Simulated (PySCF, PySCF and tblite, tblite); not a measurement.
# C₅H₇As: a path driven as a shift of bonds, and NMR exchange, part 2 of 2

PySCF and tblite. Atoms count from 0.

### Step 10. Shieldings, start: CAM-B3LYP/pcSseg-1

Job settings and geometry (Å):

```
{"job": {"kind": "nmr", "xc": "CAM-B3LYP", "basis": "pcSseg-1", "pop": false}, "charge": 0, "multiplicity": 1}
As     1.981755    -0.678868     0.986916
C      0.587220    -0.459260    -0.474552
C     -0.647985    -1.206312    -0.074026
C     -1.669004    -0.322422     0.055229
C     -1.190879     1.019813    -0.282218
C      0.123120     0.952786    -0.614501
H      1.253432     0.234283     1.973199
H      2.874088     0.466656     0.490975
H      1.089053    -0.864172    -1.369950
H     -0.683737    -2.282616     0.096931
H     -2.689220    -0.560350     0.360633
H     -1.802962     1.922679    -0.256342
H      0.770731     1.778269    -0.910022
```

What it wrote:

```text
coarse grid: 50536 points
cycle   1  E = -2430.2828420264  dE =  4.278e-02  |g| = 7.468e-01  |ddm| = 3.361e+00
cycle   2  E = -2430.2949950247  dE = -1.215e-02  |g| = 5.483e-01  |ddm| = 6.800e-01
cycle   3  E = -2430.3223241863  dE = -2.733e-02  |g| = 8.925e-02  |ddm| = 3.952e-01
cycle   4  E = -2430.3235081464  dE = -1.184e-03  |g| = 2.148e-02  |ddm| = 9.846e-02
cycle   5  E = -2430.3236217292  dE = -1.136e-04  |g| = 7.912e-03  |ddm| = 2.593e-02
cycle   6  E = -2430.3236376246  dE = -1.590e-05  |g| = 2.502e-03  |ddm| = 9.022e-03
cycle   7  E = -2430.3236395200  dE = -1.895e-06  |g| = 6.816e-04  |ddm| = 3.288e-03
final grid: 106720 points
cycle   8  E = -2430.3236424426  dE = -9.969e-08  |g| = 7.636e-04  |ddm| = 1.834e-03
cycle   9  E = -2430.3236423846  dE =  5.800e-08  |g| = 9.247e-04  |ddm| = 1.503e-03
cycle  10  E = -2430.3236425961  dE = -2.115e-07  |g| = 9.550e-05  |ddm| = 7.893e-04
cycle  11  E = -2430.3236425988  dE = -2.704e-09  |g| = 2.711e-05  |ddm| = 9.686e-05
cycle  12  E = -2430.3236425995  dE = -7.249e-10  |g| = 7.595e-06  |ddm| = 9.120e-05
converged SCF energy = -2430.3236425995

GIAO shielding tensors (ppm)
atom      isotropic    diamagn.    paramagn.     s11        s22        s33       span
  0 As    1545.804    2873.802   -1327.998   1332.637   1506.300   1798.474    465.837
  1 C      133.083     247.791    -114.708    117.347    136.156    145.745     28.398
  2 C       34.659     253.774    -219.116    -75.586     31.623    147.940    223.526
  3 C       40.073     252.641    -212.569    -69.239     45.852    143.605    212.844
  4 C       44.506     252.638    -208.131    -60.714     50.089    144.144    204.858
  5 C       25.499     253.246    -227.747    -89.770     22.822    143.444    233.214
  6 H       28.873      28.501       0.372     21.792     26.686     38.142     16.351
  7 H       27.592      28.833      -1.241     20.936     24.096     37.743     16.808
  8 H       27.972      29.696      -1.724     24.392     24.818     34.706     10.313
  9 H       24.732      30.920      -6.187     23.027     23.578     27.592      4.566
 10 H       24.651      30.155      -5.505     23.111     23.219     27.623      4.513
 11 H       24.809      30.474      -5.665     23.154     23.607     27.666      4.513
 12 H       24.528      31.765      -7.237     22.727     23.222     27.635      4.908
```

Wall time 22 s (1 thread of Arm Neoverse V1, shared host); peak memory 0.77 GiB.

This run: HOMO -7.61 eV, LUMO 0.17 eV; dipole 0.33 D.

### Step 11. Shieldings, saddle of leg 1: CAM-B3LYP/pcSseg-1

Job settings and geometry (Å):

```
{"job": {"kind": "nmr", "xc": "CAM-B3LYP", "basis": "pcSseg-1", "pop": false}, "charge": 0, "multiplicity": 1}
As     1.962074    -0.121225     0.832570
C      0.441975    -0.753128    -0.813245
C     -0.723818    -1.302443    -0.239406
C     -1.539136    -0.235530     0.181945
C     -0.913130     0.993696    -0.103354
C      0.321173     0.720090    -0.718116
H      0.885125    -0.121012     1.908816
H      2.222414     1.390278     1.006075
H      1.138993    -1.271893    -1.472233
H     -0.939121    -2.364657    -0.133440
H     -2.502125    -0.344796     0.684102
H     -1.299575     1.984251     0.132853
H      0.945150     1.426368    -1.266569
```

What it wrote:

```text
coarse grid: 50536 points
cycle   1  E = -2430.2362366954  dE =  8.843e-02  |g| = 7.826e-01  |ddm| = 3.367e+00
cycle   2  E = -2430.2296337212  dE =  6.603e-03  |g| = 6.628e-01  |ddm| = 9.036e-01
cycle   3  E = -2430.2849423305  dE = -5.531e-02  |g| = 1.209e-01  |ddm| = 6.098e-01
cycle   4  E = -2430.2881707892  dE = -3.228e-03  |g| = 3.262e-02  |ddm| = 1.619e-01
cycle   5  E = -2430.2884438623  dE = -2.731e-04  |g| = 8.339e-03  |ddm| = 3.875e-02
cycle   6  E = -2430.2884607783  dE = -1.692e-05  |g| = 2.873e-03  |ddm| = 1.086e-02
cycle   7  E = -2430.2884632448  dE = -2.467e-06  |g| = 6.163e-04  |ddm| = 3.608e-03
final grid: 106720 points
cycle   8  E = -2430.2884558842  dE = -9.726e-08  |g| = 6.667e-04  |ddm| = 1.741e-03
cycle   9  E = -2430.2884558766  dE =  7.665e-09  |g| = 7.260e-04  |ddm| = 1.105e-03
cycle  10  E = -2430.2884559933  dE = -1.167e-07  |g| = 6.753e-05  |ddm| = 5.698e-04
cycle  11  E = -2430.2884559955  dE = -2.227e-09  |g| = 3.107e-05  |ddm| = 1.176e-04
cycle  12  E = -2430.2884559969  dE = -1.376e-09  |g| = 1.004e-05  |ddm| = 1.589e-04
cycle  13  E = -2430.2884559970  dE = -7.731e-11  |g| = 5.404e-06  |ddm| = 3.698e-05
converged SCF energy = -2430.2884559970

GIAO shielding tensors (ppm)
atom      isotropic    diamagn.    paramagn.     s11        s22        s33       span
  0 As    1029.986    2873.690   -1843.704     68.590   1185.440   1835.929   1767.340
  1 C       75.231     252.568    -177.337    -16.304     88.474    153.524    169.827
  2 C       61.858     251.034    -189.176    -21.754     46.326    161.000    182.754
  3 C       30.247     251.400    -221.153    -77.753     15.493    153.001    230.753
  4 C       52.386     250.784    -198.398    -37.000     34.667    159.492    196.491
  5 C       81.438     252.612    -171.175     -5.976     95.822    154.467    160.442
  6 H       29.741      28.126       1.614     22.243     28.122     38.857     16.613
  7 H       24.594      28.344      -3.750     17.969     23.861     31.953     13.984
  8 H       25.323      31.310      -5.988     21.697     25.655     28.616      6.918
  9 H       24.926      30.525      -5.599     22.035     25.238     27.504      5.469
 10 H       23.766      29.910      -6.144     21.877     23.757     25.665      3.787
 11 H       24.661      30.773      -6.112     22.078     24.372     27.532      5.454
 12 H       25.912      31.809      -5.897     22.226     26.122     29.388      7.162
```

It took 23 s on 1 thread of Arm Neoverse V1, shared host; peak memory 0.77 GiB.

Key values: HOMO -7.14 eV, LUMO -0.57 eV; dipole 1.08 D.

### Step 12. Shieldings, end: CAM-B3LYP/pcSseg-1

Job settings and geometry (Å):

```
{"job": {"kind": "nmr", "xc": "CAM-B3LYP", "basis": "pcSseg-1", "pop": false}, "charge": 0, "multiplicity": 1}
As     1.594898     0.394051     1.402673
C      0.367298    -0.844288    -0.866251
C     -0.868047    -1.381350    -0.688415
C     -1.717817    -0.412287     0.000767
C     -1.001135     0.716226     0.243644
C      0.396552     0.512472    -0.242227
H      1.626507     1.911808     1.633969
H      2.902455     0.459180     0.600155
H      1.224541    -1.313628    -1.349959
H     -1.187906    -2.376264    -1.002046
H     -2.760487    -0.582892     0.273300
H     -1.350584     1.622915     0.738565
H      0.803385     1.317066    -0.871855
```

What it wrote:

```text
coarse grid: 50536 points
cycle   1  E = -2430.2831404809  dE =  4.391e-02  |g| = 7.467e-01  |ddm| = 3.378e+00
cycle   2  E = -2430.2954921665  dE = -1.235e-02  |g| = 5.449e-01  |ddm| = 6.984e-01
cycle   3  E = -2430.3225124793  dE = -2.702e-02  |g| = 8.639e-02  |ddm| = 4.101e-01
cycle   4  E = -2430.3236054058  dE = -1.093e-03  |g| = 2.113e-02  |ddm| = 9.729e-02
cycle   5  E = -2430.3237142545  dE = -1.088e-04  |g| = 7.463e-03  |ddm| = 2.430e-02
cycle   6  E = -2430.3237281084  dE = -1.385e-05  |g| = 2.505e-03  |ddm| = 8.707e-03
cycle   7  E = -2430.3237299781  dE = -1.870e-06  |g| = 6.101e-04  |ddm| = 3.486e-03
final grid: 106720 points
cycle   8  E = -2430.3237180942  dE = -8.169e-08  |g| = 6.658e-04  |ddm| = 1.389e-03
cycle   9  E = -2430.3237180497  dE =  4.453e-08  |g| = 8.119e-04  |ddm| = 1.305e-03
cycle  10  E = -2430.3237182128  dE = -1.631e-07  |g| = 8.381e-05  |ddm| = 6.827e-04
cycle  11  E = -2430.3237182150  dE = -2.199e-09  |g| = 2.602e-05  |ddm| = 9.102e-05
cycle  12  E = -2430.3237182157  dE = -6.789e-10  |g| = 6.744e-06  |ddm| = 9.014e-05
converged SCF energy = -2430.3237182157

GIAO shielding tensors (ppm)
atom      isotropic    diamagn.    paramagn.     s11        s22        s33       span
  0 As    1594.828    2873.287   -1278.458   1430.588   1495.596   1858.301    427.713
  1 C       32.727     253.471    -220.745    -80.744     29.003    149.921    230.665
  2 C       39.480     252.426    -212.946    -69.030     42.915    144.556    213.586
  3 C       39.480     252.421    -212.941    -69.029     42.914    144.556    213.585
  4 C       32.720     253.454    -220.733    -80.754     29.007    149.908    230.663
  5 C      135.841     247.215    -111.374    107.780    142.270    157.472     49.691
  6 H       27.503      28.668      -1.165     20.602     23.616     38.290     17.688
  7 H       27.503      28.666      -1.164     20.603     23.614     38.291     17.688
  8 H       24.679      31.203      -6.523     22.905     23.425     27.708      4.803
  9 H       24.552      29.959      -5.407     22.958     23.269     27.430      4.472
 10 H       24.552      29.967      -5.414     22.957     23.269     27.431      4.473
 11 H       24.679      31.210      -6.531     22.905     23.424     27.709      4.805
 12 H       27.079      30.241      -3.162     22.373     24.854     34.010     11.637
```

Run time: 23 s. Hardware: 1 thread of Arm Neoverse V1, shared host; peak memory 0.77 GiB.

Key values: HOMO -7.75 eV, LUMO 0.15 eV; dipole 0.55 D.

### Step 13. The path in numbers

Job settings and geometry (Å):

```
{"job": {"smiles": "[AsH2]C1C=CC=C1", "charge": 0, "mult": 1, "motion": "shift", "what": "ring whizzing, 1,2-shift on cyclopentadiene", "atoms": [0, 1, 5], "drives": [{"terms": [["d", [0, 1], 1], ["d", [0, 5], -1]], "neg": true, "n": 14}], "study": "path", "level": {"kind": "nmr", "xc": "CAM-B3LYP", "basis": "pcSseg-1"}, "fields": [200, 400, 900], "first": 5, "seed": 742, "refine": {"xc": "B3LYP", "basis": "def2-SVP"}, "kind": "path"}, "charge": 0, "multiplicity": 1}
As     1.924254    -0.651437     0.998950
C      0.589769    -0.480551    -0.509841
C     -0.636514    -1.201852    -0.097641
C     -1.628173    -0.311413     0.086208
C     -1.146490     1.004500    -0.240831
C      0.141447     0.920965    -0.622643
H      1.176879     0.266411     1.917076
H      2.757492     0.513699     0.533235
H      1.094502    -0.887380    -1.389517
H     -0.680495    -2.270192     0.036026
H     -2.631697    -0.523481     0.411763
H     -1.745786     1.896889    -0.191189
H      0.780423     1.724328    -0.949324
```

What it wrote:

```text
stationary points (kcal/mol above the start)
  n  kind          group   xTB      DFT    lowest mode
  0  minimum      C1       0.00     0.00     112.3
  1  saddle       C1      13.04    22.05    -357.2
  2  minimum      Cs       0.21     0.03      95.3

GFN2-xTB energies: T/K, barrier G, reaction G (kcal/mol), k forward, k back (1/s)
 150.00    12.50     0.04   1.94e-06    4.5e-06
 200.00    12.60     0.04     0.0716      0.159
 250.00    12.71     0.04       40.5       87.8
 298.15    12.82     0.04   2.48e+03    5.3e+03
 350.00    12.95     0.04   5.94e+04   1.26e+05
 400.00    13.09     0.04   5.89e+05   1.25e+06
 500.00    13.37     0.05   1.49e+07   3.13e+07

B3LYP-D3(BJ)/def2-SVP energies: T/K, barrier G, reaction G (kcal/mol), k forward, k back (1/s)
 150.00    18.29    -0.26   6.94e-15   5.86e-15
 200.00    18.39    -0.26   3.32e-08   3.44e-08
 250.00    18.50    -0.26   0.000347   0.000409
 298.15    18.62    -0.26       0.14      0.179
 350.00    18.75    -0.26       14.3       19.6
 400.00    18.89    -0.26        401        579
 500.00    19.17    -0.25   4.35e+04   6.77e+04

CAM-B3LYP/pcSseg-1 + D3(BJ) energies: T/K, barrier G, reaction G (kcal/mol), k forward, k back (1/s)
 150.00    21.51    -0.14   1.44e-19   1.81e-19
 200.00    21.61    -0.14   1.02e-11   1.42e-11
 250.00    21.72    -0.14   5.37e-07   8.05e-07
 298.15    21.83    -0.14   0.000614   0.000965
 350.00    21.97    -0.14       0.14      0.229
 400.00    22.10    -0.14       7.02       11.8
 500.00    22.39    -0.13   1.71e+03      3e+03
```

Barriers by level (kcal/mol; entropies in cal/(mol K)). Zero-point and thermal terms come from xTB in every row. ΔG‡ leaves symmetry out; the rate counts one path; effective ΔG‡, where given, is the barrier that would give that rate by Eyring's equation alone:

```
                      level    ΔE‡  with zero-point    ΔH‡   ΔS‡  ΔG‡ (298 K)  ΔE of reaction  k at 298 K (1/s)  effective ΔG‡
                   GFN2-xTB  13.04            12.33  11.97  -2.9        12.82            0.21           2.5e+03          12.82
      B3LYP-D3(BJ)/def2-SVP  18.84            18.12  17.76  -2.9        18.62           -0.09              0.14          18.62
CAM-B3LYP/pcSseg-1 + D3(BJ)  22.05            21.34  20.98  -2.9        21.83            0.03           0.00061          21.83
```

Sites that the driver pairs across this motion, and where their lines would merge (no couplings; faster rotations or exchange between molecules can average them sooner):

```
nucleus                       sites: shielding (ppm)  proton frequency (MHz)  spread (Hz)  coalescence (K)  lines at 298 K
    13C                    C5: 25.5; C5 (end): 135.8                     900        24976              572               –
    13C      C1: 133.1; C4: 44.5; C1, C4 (end): 32.7                     900        22717              590               3
     1H  H8: 27.97; H11: 24.81; H8, H11 (end): 24.68                     900         2963              533               3
     1H                 H12: 24.53; H12 (end): 27.08                     900         2296              510               –
     1H    H6: 28.87; H7: 27.59; H6, H7 (end): 27.50                     900         1233              511               3
    13C       C2: 34.7; C3: 40.1; C2, C3 (end): 39.5                     900         1226              511               3
     1H  H9: 24.73; H10: 24.65; H9, H10 (end): 24.55                     900          162              458               3
```

Rows that set an atom against itself at the end compare its shielding in the two forms.

### Step 14. Results

The summary covers parts 1 to 2.

```
                               quantity                               value
  barrier (CAM-B3LYP/pcSseg-1 + D3(BJ))  ΔE‡ 22.1, ΔG‡(298 K) 21.8 kcal/mol
                     barrier (GFN2-xTB)                   ΔE‡ 13.0 kcal/mol
                          rate at 298 K                         0.00061 s⁻¹
                        end of the path         0.0 kcal/mol from the start
                  coalescence of 13C C1                    590 K at 900 MHz
stages that failed or stayed incomplete                                   1
```

In words: The barrier is 22.1 kcal/mol at the DFT level (xTB: 13.0); with thermal terms and the count of paths the DFT value gives a rate of 0.00061 s⁻¹ at 298 K. An error of 1.4 kcal/mol changes that rate tenfold. The 13C lines of C1 and its partners, 22717 Hz apart at 900 MHz, merge at 590 K, so by this path alone the exchange at 298 K is slow for them; other paths were not followed. It was not proven that each saddle links the two ends.
